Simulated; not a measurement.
# GdAlO3: the cost of one run

Program: an electronic-structure code. Level of theory: DFT PBE, scalar-relativistic, plane waves, PAW. These are calculated values, not measurements.

## Step 1: The starting structure

The structure is cubic, space group Pm-3m (No. 221). The conventional cell has a = 3.882 Å, b = 3.882 Å, c = 3.882 Å, α = 90.00°, β = 90.00°, γ = 90.00°. Gd (site symmetry m-3m) has 12 O at 2.74 Å as nearest neighbours. Around Al (site symmetry m-3m) lie 6 O at 1.94 Å. O (site symmetry 4/mmm) is surrounded by 2 Al at 1.94 Å and 4 Gd at 2.74 Å.

As a file:

```cif
data_structure
_symmetry_space_group_name_H-M 'P 1'
_symmetry_Int_Tables_number 1
_cell_length_a 3.8816
_cell_length_b 3.8816
_cell_length_c 3.8816
_cell_angle_alpha 90.000
_cell_angle_beta 90.000
_cell_angle_gamma 90.000
_cell_volume 58.48
loop_
_atom_site_label
_atom_site_type_symbol
_atom_site_fract_x
_atom_site_fract_y
_atom_site_fract_z
_atom_site_occupancy
Gd1 Gd 0.00000 0.00000 0.00000 1
Al1 Al 0.50000 0.50000 0.50000 1
O1 O 0.00000 0.50000 0.50000 1
O2 O 0.50000 0.00000 0.50000 1
O3 O 0.50000 0.50000 0.00000 1
```

Recipe of the guess: species swapped into a database cell of NdCoO3 (Pm-3m, No. 221), with Gd on the Nd sites and Al on the Co sites. The dimensions are guesses.

## Step 2: A first look at the guess

File input.yaml:

```yaml
crystal:
  lattice:
    - [3.88161586, 0.0, 0.0]
    - [0.0, 3.88161586, 0.0]
    - [0.0, 0.0, 3.88161586]
  atoms:
    - { symbol: Gd, position: [0.0, 0.0, 0.0], spin: 7.0 }
    - { symbol: Al, position: [0.5, 0.5, 0.5] }
    - { symbol: O, position: [0.0, 0.5, 0.5] }
    - { symbol: O, position: [0.5, 0.0, 0.5] }
    - { symbol: O, position: [0.5, 0.5, 0.0] }
basis:
  ecutwfc: 420
kpoints:
  mp_grid: { grid: [4, 4, 4] }
hamiltonian:
  xc: pbe
scf:
  occupations: { method: gaussian, width: 0.1 }
  lower_state_search: "off"
output:
  forces: true
  stress: true
  eigenvalues: true
  populations: true
magnetization:
  spin_polarized: true
```

Run with:

```console
> dft run input.yaml --threads 1 --pin off --max-ram 2560MiB --backend cpu --events-out ev --progress --plain --runs-dir out
```

**Question.** How long does this run take on 1 thread of Intel Xeon 6975P-C (Granite Rapids), shared host, and how much memory does it need?

About 3.7 s, with a peak of 0.37 GiB.
